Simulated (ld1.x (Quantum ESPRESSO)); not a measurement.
# Probing ld1.x with odd inputs (Pa, TM semilocal), part 3 of 3

Aim: generate and test a potential, then make single odd or senseless changes to its input and see how the program answers each.

ld1.x (Quantum ESPRESSO) 7.5; LDA (PZ), scalar-relativistic. Step numbers count through all parts.

### Step 4. Scattering by logarithmic derivatives

Taken from the files of the generation run. The phase is arctan(r·u′/u) with u = r·R, unwrapped, with energies in Ry. A pole is an energy at which the radial function vanishes at the test radius. The pseudo phase is shifted by a multiple of π to meet the all-electron one at the reference energy. Levels narrower than the energy grid can be missing from the poles. The last column is the largest difference on the grid between −1 and +1 Ry.

| channel | radius (bohr) | reference (Ry) | poles AE | poles PS | window around the reference with phases within 0.05 rad (Ry) | largest difference near zero (rad) |
| --- | --- | --- | --- | --- | --- | --- |
| s | 4.57 | -0.32 | -3.37, 0.15, 3.06 | 0.14, 2.30, 4.62 | -3.4 to 0.8 | 0.046 |
| p | 4.57 | -1.66 | -1.64, 0.89, 4.10 | -1.64, 0.74, 3.41 | below -0.2 | 0.192 |
| d | 4.57 | -0.18 | -0.00, 2.16 | -0.00, 2.13 | below 3.1 | 0.030 |
| f | 4.57 | -0.18 | -0.16, 1.53, 4.19 | -0.16, 1.53, 4.18 | the whole range | 0.001 |

Phases (rad) along the scan:

```csv
E (Ry),p AE,p PS,s AE,s PS
-4.00,1.457,1.457,1.455,-1.687
-3.52,1.448,1.448,1.445,-1.696
-3.04,1.438,1.438,-1.706,-1.707
-2.56,1.423,1.423,-1.722,-1.722
-2.08,1.401,1.401,-1.743,-1.744
-1.60,-1.712,-1.712,-1.778,-1.779
-1.12,-1.801,-1.802,-1.851,-1.852
-0.64,-1.911,-1.915,-2.159,-2.162
-0.16,-2.461,-2.558,-4.469,-4.470
0.32,-4.415,-4.486,-4.775,-4.783
0.80,-4.688,-4.729,-4.936,-4.982
1.28,-4.801,-4.868,-5.505,-6.580
1.76,-4.946,-5.280,-7.467,-7.697
2.24,-5.755,-7.474,-7.731,-7.841
2.72,-7.550,-7.747,-7.816,-7.944
3.20,-7.745,-7.829,-7.868,-8.297
3.68,-7.815,-7.883,-7.915,-10.758
4.16,-7.859,-7.942,-7.981,-10.934
4.64,-7.898,-8.059,-8.148,-10.997
```

### Step 5. Cutoff and ghost test in a Bessel basis

This step uses the generator's waves and projectors in a separate script. Basis: spherical Bessel functions vanishing at 20 bohr, q² up to the cutoff; potential fixed at the reference.

All-electron valence levels (Ry): 7s -0.3179, 6p -1.6556, 7p -0.0911, 5f -0.1834, 6d -0.1842. The lowest levels of each channel (Ry) by cutoff; the last column sums, over occupied levels, occupation times the distance from the level at 400 Ry. A positive value at high cutoff is not a bound level.

```
cutoff (Ry)     s #1     p #1     p #2     f #1     d #1  Σ f·Δε (mRy)
          8  -0.3176  -1.6506  -0.0968   0.0926  -0.1829         583.0
         21  -0.3179  -1.6555  -0.0992   0.0922  -0.1842         551.3
         40  -0.3179  -1.6556  -0.0992   0.0888  -0.1842         544.1
         70  -0.3179  -1.6556  -0.0992  -0.0979  -0.1842         170.6
        110  -0.3179  -1.6556  -0.0992  -0.1763  -0.1842          13.8
        120  -0.3179  -1.6556  -0.0992  -0.1799  -0.1842           6.6
        160  -0.3179  -1.6556  -0.0992  -0.1831  -0.1842           0.2
        200  -0.3179  -1.6556  -0.0992  -0.1832  -0.1842           0.1
        400  -0.3179  -1.6556  -0.0992  -0.1832  -0.1842           0.0
```

The sum stays within 10 mRy from 120 Ry and within 1 mRy from 160 Ry. The sum leaves out empty levels, which can need more. Ghost test: no level below the all-electron spectrum of its channel (s, p, f, d tested).

### Step 6. Changed on purpose: mixing beta=1.5

Pa.in reads:

```
 &input
   title='Pa', zed=91., rel=1, dft='PZ', iswitch=3, beta=1.5,
   config='[Rn] 5f2 6d1 7s2 7p0',
   nld=4, rlderiv=4.55, eminld=-4.0, emaxld=5.0, deld=0.02
 /
 &inputp
   pseudotype=1, tm=.true., lloc=2,
   nlcc=.true., rcore=1.05,
   file_pseudopw='Pa.pp', file_wfcaegen='ae.wfc', file_wfcncgen='nc.wfc'
 /
4
7S  1  0   2.00   0.00  3.70  3.70  0.0
6P  2  1   6.00   0.00  2.85  2.85  0.0
5F  4  3   2.00   0.00  1.15  1.15  0.0
6D  3  2   1.00   0.00  4.20  4.20  0.0
 &test
   configts(1)='5f2 6p6 6d1 7s2 7p0'
 /
```

On the command line:

```bash
$ ld1.x < Pa.in > Pa.out
```

The output, Pa.out (without the banner and most projector matrices):

```text
[... the first 91 lines are left out ...]
       Warning: n=3, l=1 expected 1 nodes, found 0
       Setting wfc to zero for this iteration
       (This warning will only be printed once per wavefunction)

     Computing logarithmic derivative in   4.57410
     Computing the partial wave expansion
     R is outside the sphere for l=    0 j= 0.00
     R is outside the sphere for l=    1 j= 0.00
       no projector for channel:   2
     R is outside the sphere for l=    3 j= 0.00

     ---------------------- Testing the pseudopotential ----------------------

     Pa
     scalar relativistic calculation

     atomic number is 91.00   valence charge is 11.00
     dft =PZ   lsd =0 sic =0 latt =0  beta=1.50 tr2=1.0E-14
     mesh =1291 r(mesh) = 100.90107 xmin = -7.00 dx = 0.01250

     n l     nl             e AE (Ry)        e PS (Ry)    De AE-PS (Ry)
     4 3     5F   1( 2.00)       -0.18340       -0.18321       -0.00019
     2 1     6P   1( 6.00)       -1.65556       -1.65556        0.00000
     3 2     6D   1( 1.00)       -0.18422       -0.18422       -0.00000
     1 0     7S   1( 2.00)       -0.31787       -0.31787        0.00000
     3 1     7P   1( 0.00)       -0.09107       -0.09107        0.00000

     eps = 7.6E-15  iter =  8

     Etot =  -54384.536451 Ry,  -27192.268226 Ha, -739939.313592 eV
     Etotps =   -94.411657 Ry,     -47.205828 Ha,   -1284.536032 eV

     Ekin =      31.699859 Ry,      15.849929 Ha,     431.298550 eV
     Encl =    -108.762472 Ry,     -54.381236 Ha,   -1479.788812 eV
     Ehrt =      48.207965 Ry,      24.103983 Ha,     655.902781 eV
     Ecxc =     -48.281122 Ry,     -24.140561 Ha,    -656.898124 eV
     (Ecc =     -36.465770 Ry,     -18.232885 Ha,    -496.142079 eV)
     Epseu=     -17.275888 Ry,      -8.637944 Ha,    -235.050426 eV

     ---------------------- End of pseudopotential test ----------------------
```

Run time: 0.88 s. Hardware: 1 thread, shared host.

The program runs through. The occupied levels of its test differ from the all-electron ones by at most 0.00019 Ry, against 0.00019 Ry before the change. Levels of the reference alone can't show what the change does to scattering or transferability.

### Step 7. Odd change: core typed as [Ne] in place of [Rn]

Pa.in reads:

```
 &input
   title='Pa', zed=91., rel=1, dft='PZ', iswitch=3,
   config='[Ne] 5f2 6d1 7s2 7p0',
   nld=4, rlderiv=4.55, eminld=-4.0, emaxld=5.0, deld=0.02
 /
 &inputp
   pseudotype=1, tm=.true., lloc=2,
   nlcc=.true., rcore=1.05,
   file_pseudopw='Pa.pp', file_wfcaegen='ae.wfc', file_wfcncgen='nc.wfc'
 /
4
7S  1  0   2.00   0.00  3.70  3.70  0.0
6P  2  1   6.00   0.00  2.85  2.85  0.0
5F  4  3   2.00   0.00  1.15  1.15  0.0
6D  3  2   1.00   0.00  4.20  4.20  0.0
 &test
   configts(1)='5f2 6p6 6d1 7s2 7p0'
 /
```

On the command line:

```bash
$ ld1.x < Pa.in > Pa.out
```

Output in Pa.out (without the banner and most projector matrices):

```text
     Program LD1 v.7.5

 %%%%%%%%%%%%%%%%%%%%%%%%%%%%%%%%%%%%%%%%%%%%%%%%%%%%%%%%%%%%%%%%%%%%%%%%%%%%%%
     Error in routine ld1_setup (1):
     all electron wfc corresponding to pseudo-state 6P not found
 %%%%%%%%%%%%%%%%%%%%%%%%%%%%%%%%%%%%%%%%%%%%%%%%%%%%%%%%%%%%%%%%%%%%%%%%%%%%%%

     stopping ...
```

Wall time 0.01 s (1 thread, shared host).

The program refuses the input: "ld1_setup: all electron wfc corresponding to pseudo-state 6P not found".

### Step 8. How each run ended

This closing draws on all 3 parts.

The unchanged input:

| quantity | value |
| --- | --- |
| cutoffs for 10 and 1 mRy, occupied levels | 120 Ry and 160 Ry |
| bound ghosts | none found |
| largest test error (AE − PS), unpolarised tests | -172 meV, for 5f3 6p6 6d0 7s1 7p0 |
| largest phase difference near zero energy, channels read | 0.192 rad |

| odd change | end |
| --- | --- |
| mixing beta=1.5 | ran through |
| core typed as [Ne] in place of [Rn] | refused |

The unchanged input by itself. By total energies transferability is poor: the largest error is 172 meV on 7.2 eV, for 5f3 6p6 6d0 7s1 7p0. By its cutoff, 120 Ry for the looser tolerance, it is hard. The slowest occupied level is 5f: taken alone it needs 140 Ry to come within 1 mRy, against 15 Ry for 6p. The Bessel-basis test finds no level below the valence levels. Near zero energy the largest phase difference among the channels read is 0.19 rad, in the p channel.

1 of the 2 changed inputs ran to the end; their files were not put through the further tests.
